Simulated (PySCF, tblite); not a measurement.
# C8H8N2Se, a complex of two parts: infrared bands, NMR shifts, interaction energy and core binding energies, part 4 of 4

tblite 0.8.0 and PySCF 2.14.0. Atoms count from 0, parts from 1.

## 9. Nuclear shieldings: CAM-B3LYP/pcSseg-0

What the job is given:

```
{"job": {"kind": "nmr", "xc": "CAM-B3LYP", "basis": "pcSseg-0", "pop": false}, "charge": 0, "multiplicity": 1, "parts": [{"atoms": "0-8", "charge": 0, "multiplicity": 1}, {"atoms": "9-18", "charge": 0, "multiplicity": 1}]}
C     -0.505527     0.602991     0.884360
C     -1.308456     0.124522    -0.179519
C     -0.718346    -0.822353    -0.950835
Se     0.996757    -1.221261    -0.375002
C      0.724861     0.037380     0.958956
H     -0.847358     1.352150     1.577400
H     -2.307030     0.486232    -0.359110
H     -1.148899    -1.322667    -1.799408
H      1.488456     0.254498     1.684095
C     -3.439432    -2.359468     0.886544
C     -3.239950    -1.555961     2.001629
N     -2.123152    -1.619025     2.709615
C     -1.201026    -2.475869     2.301205
C     -1.396808    -3.274528     1.180910
N     -2.518530    -3.218835     0.479555
H     -4.351293    -2.321725     0.306101
H     -3.984428    -0.849578     2.342493
H     -0.294387    -2.520393     2.888565
H     -0.648826    -3.977652     0.839401
```

With the program's defaults for keys left out, this is: GIAO CAM-B3LYP/pcSseg-0 NMR shielding, non-relativistic, gas phase.

What it wrote:

```text
coarse grid: 78792 points
cycle   1  E = -2816.8774641806  dE =  8.604e-01  |g| = 3.688e-01  |ddm| = 4.962e+00
cycle   2  E = -2816.8917026284  dE = -1.424e-02  |g| = 3.464e-01  |ddm| = 9.520e-01
cycle   3  E = -2816.9163784301  dE = -2.468e-02  |g| = 6.527e-02  |ddm| = 3.941e-01
cycle   4  E = -2816.9174037140  dE = -1.025e-03  |g| = 1.374e-02  |ddm| = 8.980e-02
cycle   5  E = -2816.9174420437  dE = -3.833e-05  |g| = 8.814e-03  |ddm| = 2.969e-02
cycle   6  E = -2816.9174615515  dE = -1.951e-05  |g| = 1.965e-03  |ddm| = 1.242e-02
cycle   7  E = -2816.9174627033  dE = -1.152e-06  |g| = 5.752e-04  |ddm| = 3.224e-03
final grid: 167704 points
cycle   8  E = -2816.9174110446  dE = -7.336e-08  |g| = 7.113e-04  |ddm| = 2.199e-03
cycle   9  E = -2816.9174109303  dE =  1.143e-07  |g| = 1.020e-03  |ddm| = 1.881e-03
cycle  10  E = -2816.9174111751  dE = -2.447e-07  |g| = 6.209e-05  |ddm| = 1.107e-03
cycle  11  E = -2816.9174111766  dE = -1.547e-09  |g| = 3.323e-05  |ddm| = 1.251e-04
cycle  12  E = -2816.9174111773  dE = -7.012e-10  |g| = 1.051e-05  |ddm| = 1.033e-04
converged SCF energy = -2816.9174111773

GIAO shielding tensors (ppm)
atom      isotropic    diamagn.    paramagn.     s11        s22        s33       span
  0 C       51.758     262.817    -211.059    -42.775     37.201    160.847    203.622
  1 C       54.698     263.694    -208.996    -36.518     38.306    162.306    198.823
  2 C       38.667     271.273    -232.606    -61.859     21.966    155.894    217.753
  3 Se    1221.819    2989.432   -1767.613    865.928   1379.882   1419.648    553.720
  4 C       42.609     268.951    -226.342    -58.545     33.462    152.910    211.454
  5 H       26.750      33.509      -6.759     24.027     26.801     29.421      5.393
  6 H       27.401      34.558      -7.157     25.263     27.264     29.675      4.412
  7 H       26.793      35.603      -8.809     23.769     27.297     29.313      5.543
  8 H       26.309      34.295      -7.986     23.787     25.429     29.713      5.926
  9 C       34.977     252.631    -217.653    -88.444     28.884    164.493    252.937
 10 C       34.818     251.960    -217.142    -88.444     28.208    164.691    253.135
 11 N     -138.619     337.884    -476.503   -552.828   -207.401    344.372    897.200
 12 C       32.259     251.480    -219.221    -90.106     18.688    168.195    258.301
 13 C       30.385     253.278    -222.893    -92.939     16.257    167.838    260.776
 14 N     -134.492     342.504    -476.996   -544.535   -202.418    343.477    888.012
 15 H       24.255      27.809      -3.554     21.471     24.932     26.361      4.890
 16 H       24.306      28.158      -3.852     21.517     24.990     26.411      4.894
 17 H       24.811      30.110      -5.299     21.513     25.189     27.730      6.217
 18 H       24.450      30.040      -5.590     21.296     24.607     27.447      6.150

== part 1 alone, relaxed ==
coarse grid: 37944 points
cycle   1  E = -2553.3387389365  dE = -4.958e-01  |g| = 2.264e-01  |ddm| = 3.415e+00
cycle   2  E = -2553.3460721038  dE = -7.333e-03  |g| = 1.474e-01  |ddm| = 5.771e-01
cycle   3  E = -2553.3504360899  dE = -4.364e-03  |g| = 6.404e-02  |ddm| = 2.351e-01
cycle   4  E = -2553.3515577914  dE = -1.122e-03  |g| = 5.969e-03  |ddm| = 9.228e-02
cycle   5  E = -2553.3515703672  dE = -1.258e-05  |g| = 2.192e-03  |ddm| = 1.377e-02
cycle   6  E = -2553.3515719023  dE = -1.535e-06  |g| = 6.137e-04  |ddm| = 4.025e-03
final grid: 79400 points
cycle   7  E = -2553.3515555806  dE = -1.609e-07  |g| = 6.120e-04  |ddm| = 2.037e-03
cycle   8  E = -2553.3515555946  dE = -1.398e-08  |g| = 6.266e-04  |ddm| = 1.915e-03
cycle   9  E = -2553.3515557023  dE = -1.078e-07  |g| = 4.097e-05  |ddm| = 8.801e-04
cycle  10  E = -2553.3515557049  dE = -2.617e-09  |g| = 2.152e-05  |ddm| = 2.168e-04
cycle  11  E = -2553.3515557051  dE = -1.546e-10  |g| = 6.044e-06  |ddm| = 5.245e-05
converged SCF energy = -2553.3515557051

GIAO shielding tensors (ppm)
atom      isotropic    diamagn.    paramagn.     s11        s22        s33       span
  0 C       54.956     257.440    -202.484    -35.322     43.493    156.698    192.020
  1 C       54.952     257.441    -202.489    -35.343     43.504    156.695    192.037
  2 C       40.501     265.026    -224.525    -60.337     31.331    150.509    210.845
  3 Se    1208.863    2985.568   -1776.705    863.001   1345.883   1417.705    554.703
  4 C       40.527     265.031    -224.504    -60.327     31.367    150.542    210.869
  5 H       26.272      29.924      -3.652     23.346     25.684     29.786      6.440
  6 H       26.270      29.920      -3.650     23.346     25.682     29.782      6.436
  7 H       26.037      31.265      -5.228     23.679     24.753     29.680      6.001
  8 H       26.037      31.266      -5.229     23.679     24.751     29.681      6.002

== part 2 alone, relaxed ==
coarse grid: 8952 points
cycle   1  E = -263.5615217876  dE =  1.306e+00  |g| = 2.908e-01  |ddm| = 3.531e+00
cycle   2  E = -263.5688899331  dE = -7.368e-03  |g| = 3.101e-01  |ddm| = 7.037e-01
cycle   3  E = -263.5882912264  dE = -1.940e-02  |g| = 3.158e-02  |ddm| = 2.964e-01
cycle   4  E = -263.5885687808  dE = -2.776e-04  |g| = 7.217e-03  |ddm| = 4.688e-02
cycle   5  E = -263.5885844445  dE = -1.566e-05  |g| = 1.982e-03  |ddm| = 1.696e-02
cycle   6  E = -263.5885859016  dE = -1.457e-06  |g| = 2.842e-04  |ddm| = 4.746e-03
final grid: 88304 points
cycle   7  E = -263.5640480022  dE = -1.040e-05  |g| = 1.515e-03  |ddm| = 1.231e-02
cycle   8  E = -263.5640485107  dE = -5.086e-07  |g| = 8.551e-04  |ddm| = 3.036e-03
cycle   9  E = -263.5640486859  dE = -1.752e-07  |g| = 1.232e-04  |ddm| = 1.037e-03
cycle  10  E = -263.5640486880  dE = -2.086e-09  |g| = 1.138e-04  |ddm| = 2.683e-04
cycle  11  E = -263.5640486906  dE = -2.623e-09  |g| = 3.240e-06  |ddm| = 9.055e-05
cycle  12  E = -263.5640486906  dE = -4.206e-12  |g| = 1.544e-06  |ddm| = 1.144e-05
converged SCF energy = -263.5640486906

GIAO shielding tensors (ppm)
atom      isotropic    diamagn.    paramagn.     s11        s22        s33       span
  0 C       33.832     254.145    -220.313    -89.239     27.890    162.845    252.084
  1 C       33.810     254.151    -220.340    -89.288     27.875    162.844    252.132
  2 N     -140.441     339.526    -479.966   -557.287   -205.122    341.087    898.374
  3 C       33.831     254.142    -220.311    -89.228     27.867    162.854    252.082
  4 C       33.817     254.152    -220.336    -89.283     27.894    162.839    252.122
  5 N     -140.465     339.536    -480.001   -557.390   -205.112    341.108    898.497
  6 H       23.939      29.310      -5.371     22.042     23.153     26.622      4.580
  7 H       23.937      29.307      -5.370     22.044     23.149     26.619      4.575
  8 H       23.940      29.309      -5.369     22.043     23.154     26.622      4.580
  9 H       23.937      29.307      -5.371     22.043     23.149     26.618      4.576
```

Wall time 65 s (1 thread of Arm Neoverse N1, shared host); peak memory 0.92 GiB.

In short: δ C13 164.0, C12 162.1, C10 159.5, C9 159.4, H15 9.06, H16 9.01 ppm.

## 10. Comparing the runs: NMR shifts

Isotropic shieldings (ppm) of some atoms, chosen among heavy atoms and hydrogens apart, with basis size and wall time:

| run | C2 | C4 | H8 | H7 | Se3 | N11 | N14 | functions | time |
| --- | --- | --- | --- | --- | --- | --- | --- | --- | --- |
| PBE0/pcSseg-1 | 42.7 | 47.0 | 24.29 | 24.71 | 1197 | -113.4 | -108.3 | 251 | 2.2 min |
| LDA/cc-pVDZ in dimethylsulfoxide | 58.2 | 61.6 | 23.68 | 24.11 | 1295 | -68.2 | -64.1 | 207 | 69 s |
| CAM-B3LYP/pcSseg-0 | 38.7 | 42.6 | 26.31 | 26.79 | 1222 | -138.6 | -134.5 | 131 | 65 s |

## 11. Side by side

Energies in kcal/mol, with wall time:

| run | counterpoise | BSSE | electrostatic | Pauli | orbital | dispersion | time |
| --- | --- | --- | --- | --- | --- | --- | --- |
| PBE0-D3(BJ)/def2-SVP | -2.83 | 1.68 | -2.89 | 5.79 | -2.44 | -4.98 | 1.8 min |
| B3LYP-D3(BJ)/def2-SVP | -3.21 | 1.93 | -2.89 | 8.29 | -2.59 | -7.95 | 1.8 min |

## 12. Outcome

The summary covers parts 1 to 4.

| quantity | value |
| --- | --- |
| binding energy (GFN2-xTB) | -5.18 kcal/mol |
| strongest single infrared mode (GFN2-xTB) | 3067 cm⁻¹ |
| $^{13}$C shifts against TMS (PBE0/pcSseg-1) | 155.2, 153.3, 150.3, 150.1, 144.2, 139.9, 137.1, 134.6 ppm |
| $^{1}$H shifts against TMS (PBE0/pcSseg-1) | 8.59, 8.56, 8.38, 8.00, 7.42, 7.00, 6.93, 6.16 ppm |
| $^{77}$Se shifts against Me2Se (PBE0/pcSseg-1) | 561 ppm |
| $^{15}$N shifts against NH3 (PBE0/pcSseg-1) | 381.1, 376.0 ppm |
| largest proton shift on binding | H6, -1.18 ppm |
| interaction energy, counterpoise (PBE0-D3(BJ)/def2-SVP) | -2.83 kcal/mol |
| superposition error | 1.68 kcal/mol |
| binding energy (with deformation) | -2.82 kcal/mol |
| ΔG of binding, 298 K, 1 atm (xTB thermal terms) | +7.3 kcal/mol |
| C1s binding energies, SCAN/pcX-2 (standing for 3 of 8 atoms) | C13 291.36, C2 290.38, C1 290.21 eV |
| range of the shielding of Se3 | 1197 to 1295 ppm |
| range of the interaction energy over the runs of this table | -3.21 to -2.83 kcal/mol |

In words: At its xTB geometry the search ends with the contact C2···C13 (inside the van der Waals sum, 3.32 Å); 4 starts can't prove it the lowest minimum. No mode is imaginary at GFN2-xTB; the softest lies at 6 cm⁻¹. NICS(1)zz of -33 ppm above the planar ring from C0 marks a diatropic (aromatic) ring current. NICS(1)zz of -36 ppm above the planar ring from C9 marks a diatropic (aromatic) ring current. On binding (GIAO PBE0/pcSseg-1 NMR shielding, non-relativistic, gas phase), H6 moves most among the protons, 1.18 ppm upfield. With harmonic xTB thermal terms the free energy of binding in the gas phase is about +7.3 kcal/mol; soft modes make that rough. The geometry is that of tight binding, not a minimum at this level, so the binding values are rough. C13 (carbon bonded to C, N, H) binds its C1s electron 1.14 eV more tightly than C1 (carbon bonded to 2 C, H). Only 3 of the 8 C atoms are covered by sound results. The interaction energy runs from -3.21 (B3LYP-D3(BJ)/def2-SVP) to -2.83 kcal/mol (PBE0-D3(BJ)/def2-SVP). Spin-orbit coupling is left out, which matters for shieldings and couplings at and beside the heavy atoms.
